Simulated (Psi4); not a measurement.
# BHOF2 (difluorohydroxyborane) at wB97M-V/def2-SVPD

What is the vertical ionisation energy of BHOF2 (difluorohydroxyborane) at wB97M-V/def2-SVPD? 

Program for the calculation: Psi4 1.11.

1 further run of the same task is left out (it didn't finish).

## (1) The molecule

BHOF2 has 5 atoms, charge 0, and is taken as a singlet. As SMILES, `OB(F)F`. Geometry: relaxed at PBE0-D4/def2-TZVP.

Bond lengths: O1–B2 1.345 Å, B2–F3 1.317 Å, B2–F4 1.327 Å, O1–H5 0.960 Å. Angles: O1–B2–F3 119.5°, O1–B2–F4 122.2°, F3–B2–F4 118.3°, B2–O1–H5 113.5°.

## (2) A single-point energy at wB97M-V/def2-SVPD

File bf2ho.inp:

```
memory 2200 mb

molecule {
  0 1
  O
  B 1 R2
  F 2 R3 1 A3
  F 2 R4 3 A4 1 D4
  H 1 R5 2 A5 3 D5

  R2 = 1.345398
  R3 = 1.317024
  A3 = 119.47341
  R4 = 1.327459
  A4 = 118.28701
  D4 = 179.99915
  R5 = 0.960066
  A5 = 113.46811
  D5 = -179.99792
  symmetry c1
}

set globals {
  basis                def2-SVPD
  puream               true
  e_convergence        1e-09
  d_convergence        1e-08
  scf_type             pk
  dft_radial_points    99
  dft_spherical_points 590
}

energy_value = energy("wb97m-v")
print_variables()
```

Command:

```
$ psi4 -i bf2ho.inp -o bf2ho.out -n 1
```

bf2ho.out:

```text
[...]
  Running in c1 symmetry.
[...]
  Nuclear repulsion =  112.725604400743080
[...]
  Multiplicity = 1
[...]
  Nalpha       = 16
  Nbeta        = 16
[...]
    Number of basis functions: 97
[...]
   @RKS iter   1:  -300.09908914275707   -5.77981e-01   6.87342e-03 ADIIS/DIIS
[...]
   @RKS iter  11:  -300.25594630364327   -1.05160e-11   4.41703e-09 DIIS
[...]
    Orbital Energies [Eh]
    ---------------------
    Doubly Occupied:
       1A    -24.944148     2A    -24.938314     3A    -19.395930
       4A     -7.050368     5A     -1.366734     6A     -1.336781
       7A     -1.181390     8A     -0.727677     9A     -0.693479
      10A     -0.661089    11A     -0.627047    12A     -0.586394
      13A     -0.562016    14A     -0.548997    15A     -0.513675
      16A     -0.493040
[...]
  @RKS Final Energy:  -300.25594630364327
   => Energetics <=
    Nuclear Repulsion Energy =            112.7256044007430802
    One-Electron Energy =                -639.1962547532167491
    Two-Electron Energy =                 250.8675724050773397
    DFT Exchange-Correlation Energy =     -24.7858495000895580
    Empirical Dispersion Energy =           0.0000000000000000
    VV10 Nonlocal Energy =                  0.1329811438426013
    Total Energy =                       -300.2559463036432703
[...]
 Multipole Moments:
 ------------------------------------------------------------------------------------
     Multipole            Electronic (a.u.)      Nuclear  (a.u.)        Total (a.u.)
 ------------------------------------------------------------------------------------
 L = 1.  Multiply by 2.5417464519 to convert [e a0] to [Debye]
 Dipole X            :         -0.0000071            0.0000378            0.0000307
 Dipole Y            :         -0.2595603            0.8605478            0.6009875
 Dipole Z            :          2.3259127           -2.8334913           -0.5075786
 Magnitude           :                                                    0.7866524
[...]
```

Wall time 1.9 min (1 thread of Intel Xeon Platinum 8259CL at 2.50GHz (Skylake/Cascade Lake), shared host); peak memory 1.1 GiB.

## (3) The doublet cation

File calc.py:

```python
import psi4

psi4.set_memory(2200000000)
psi4.set_num_threads(1)
psi4.core.set_output_file('psi4.out', False)

geom = psi4.geometry("""
1 2
O
B 1 1.345398
F 2 1.317024 1 119.47341
F 2 1.327459 3 118.28701 1 179.99915
H 1 0.960066 2 113.46811 3 -179.99792
units angstrom
symmetry c1
no_reorient
no_com
""")

psi4.set_options({
    'basis': 'def2-SVPD',
    'reference': 'uks',
    'puream': True,
    'e_convergence': 1e-09,
    'd_convergence': 1e-08,
    'scf_type': 'pk',
    'dft_radial_points': 99,
    'dft_spherical_points': 590,
    'maxiter': 100,
})

e_tot = psi4.energy("wb97m-v")
print('E =', round(e_tot, 9))
for k, v in sorted(psi4.core.scalar_variables().items()):
    print(f'{k:45s} {v:18.10f}')
```

Command:

```
$ python calc.py
```

psi4.out:

```text
[...]
  Running in c1 symmetry.
[...]
  Nuclear repulsion =  112.725604400743080
[...]
  Multiplicity = 2
[...]
  Nalpha       = 16
  Nbeta        = 15
[...]
    Number of basis functions: 97
[...]
   @UKS iter   1:  -299.66546643741657   -1.44358e-01   4.33558e-03 ADIIS/DIIS
[...]
   @UKS iter  20:  -299.74036347706169   -6.13909e-12   7.31000e-09 DIIS
[...]
   @S^2 Observed:                7.553605300E-01
[...]
    Orbital Energies [Eh]
    ---------------------
    Alpha Occupied:
       1A    -25.217437     2A    -25.216496     3A    -19.870779
       4A     -7.364254     5A     -1.650136     6A     -1.612171
       7A     -1.605329     8A     -1.124017     9A     -0.991629
      10A     -0.987777    11A     -0.954167    12A     -0.902102
      13A     -0.870941    14A     -0.842820    15A     -0.826856
      16A     -0.804803
    Alpha Virtual:
      17A     -0.195758    18A     -0.167199    19A     -0.122504
      20A     -0.078538    21A     -0.073992    22A     -0.039191
      23A     -0.030519    24A     -0.010870    25A     -0.000624
[...]
  @UKS Final Energy:  -299.74036347706169
   => Energetics <=
    Nuclear Repulsion Energy =            112.7256044007430802
    One-Electron Energy =                -629.0273940336996930
    Two-Electron Energy =                 241.0023349822076000
    DFT Exchange-Correlation Energy =     -24.5709683037292486
    Empirical Dispersion Energy =           0.0000000000000000
    VV10 Nonlocal Energy =                  0.1300594774165623
    Total Energy =                       -299.7403634770616918
[...]
 Multipole Moments:
 ------------------------------------------------------------------------------------
     Multipole            Electronic (a.u.)      Nuclear  (a.u.)        Total (a.u.)
 ------------------------------------------------------------------------------------
 L = 1.  Multiply by 2.5417464519 to convert [e a0] to [Debye]
 Dipole X            :          0.0000139            0.0000378            0.0000516
 Dipole Y            :         -0.1455089            0.8605478            0.7150389
 Dipole Z            :          0.8155179           -2.8334913           -2.0179734
 Magnitude           :                                                    2.1409104
[...]
```

The script printed:

```text
E = -299.740363477
CURRENT ENERGY                                   -299.7403634771
CURRENT REFERENCE ENERGY                         -299.7403634771
DD SOLVATION ENERGY                                 0.0000000000
DFT FUNCTIONAL TOTAL ENERGY                      -299.7403634771
DFT TOTAL ENERGY                                 -299.7403634771
DFT VV10 ENERGY                                     0.1300594774
DFT XC ENERGY                                     -24.5709683037
GRID ELECTRONS ALPHA                               16.0000002345
GRID ELECTRONS BETA                                15.0000001884
GRID ELECTRONS TOTAL                               31.0000004228
NUCLEAR REPULSION ENERGY                          112.7256044007
ONE-ELECTRON ENERGY                              -629.0273940337
PCM POLARIZATION ENERGY                             0.0000000000
PE ENERGY                                           0.0000000000
SCF ITERATION ENERGY                             -299.7403634771
SCF ITERATIONS                                     20.0000000000
SCF TOTAL ENERGY                                 -299.7403634771
TWO-ELECTRON ENERGY                               241.0023349822
XC GRID RADIAL POINTS                              99.0000000000
XC GRID SPHERICAL POINTS                          590.0000000000
XC GRID TOTAL POINTS                           283252.0000000000
```

It took 3.7 min on 1 thread of Intel Xeon Platinum 8259CL at 2.50GHz (Skylake/Cascade Lake), shared host; peak memory 1.1 GiB.

## (4) Summary of results

Level: wB97M-V/def2-SVPD.

```
                                          quantity          value
                       singlet BHOF2: total energy  -300.25595 Eh
                      singlet BHOF2: dipole moment         2.00 D
                        singlet BHOF2: HOMO energy      -13.42 eV
                        singlet BHOF2: LUMO energy        0.70 eV
                      singlet BHOF2: HOMO–LUMO gap       14.11 eV
                      doublet cation: total energy  -299.74036 Eh
doublet cation: HOMO energy (highest over α and β)      -21.79 eV
 doublet cation: LUMO energy (lowest over α and β)      -14.61 eV
                              doublet cation: ⟨S²⟩          0.755
vertical ionisation energy (to the doublet cation)      14.030 eV
```

In words: The vertical ionisation energy comes to 14.03 eV (1354 kJ/mol). −ε(HOMO) before ionisation, 13.42 eV, is 0.61 eV below this ionisation energy.
